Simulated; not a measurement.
**SiGeHO (quartet): trial inputs and their diagnosis**

1 input is run for SiGeHO (quartet) as typed; the log has to tell whether the result can be used and what must change.

Program: an electronic-structure code, Gaussian basis. Level of theory: the settings change from run to run. These are calculated values, not measurements.

28 further runs of the same task are left out: 13 that didn't finish, 15 set aside as unsound or not needed. Runs told in other sessions of the task aren't counted.

### Step 1. What is computed

The geometry is a PBE0/def2-TZVP stationary point (not a proven minimum). No spin-orbit coupling is included. The filled d shell of Ge may be among the frozen orbitals whatever the setting's name suggests.

4 atoms, charge 0, spin multiplicity 4.

Atoms are counted from 1 here; the program's logs count them from 0.

Bond lengths: Ge1–Si2 2.367 Å, Ge1–H4 1.571 Å, Si2–O3 1.578 Å. Angles: Si2–Ge1–H4 126.9°, Ge1–Si2–O3 76.8°.

### Step 2. Try 1

in.yaml

```yaml
crystal:
  periodic: [false, false, false]
  atoms:
    - {symbol: Ge, position_ang: [0.000000, -0.041029, 0.851607]}
    - {symbol: Si, position_ang: [0.000000, 0.618777, -1.421905]}
    - {symbol: O, position_ang: [0.000000, -0.956801, -1.503152]}
    - {symbol: H, position_ang: [0.000000, 0.902764, 2.107007]}
basis:
  gaussian: {orbitals: cc-pVDZ, point_charges: [{charge: -1.00, position_ang: [4.652, -0.113, -0.416]}]}
magnetization: {spin_polarized: false, initial_magnetization: 3}
correlation: {method: caspt2, electrons: outside_noble_gas}
```

Launch:

```sh
> dft run in.yaml --threads 1 --pin off --events-out ev --progress --plain --max-ram 2393MiB
```

Standard output:

```text
Error: YAML parse error: error: line 11 column 23: unknown variant `caspt2`, expected one of mp2, rpa, ccsd, ccsd_t, bccd, bccd_t, ccsdt, ccsdt_q, ccsdt_q_b, ccsdtq, fci, sc_nevpt2, fic_nevpt4_sd, fic_mrcisd_q, fic_mrcisd_q_relaxed
  --> <input>:11:23
   |
 9 |   gaussian: {orbitals: cc-pVDZ, point_charges: [{charge: -1.00, position_ang: [4.652, -…
10 | magnetization: {spin_polarized: false, initial_magnetization: 3}
11 | correlation: {method: caspt2, electrons: outside_noble_gas}
   |                       ^ unknown variant `caspt2`, expected one of mp2, rpa, ccsd, ccsd_t, bccd, bccd_t, ccsdt, ccsdt_q, ccsdt_q_b, ccsdtq, fci, sc_nevpt2, fic_nevpt4_sd, fic_mrcisd_q, fic_mrcisd_q_relaxed
```

It took 0.03 s on 1 thread of Arm Neoverse V1, shared host.

What is wrong: The run was refused. The method's name isn't one that the program knows. To mend it, name one from the list in the message.

### Step 3. How the runs ended

| try | level | ended | cause | time |
| --- | --- | --- | --- | --- |
| 1 | 'caspt2'/cc-pVDZ | refused | the method's name isn't one that the program knows | 0.03 s |

1 refused.
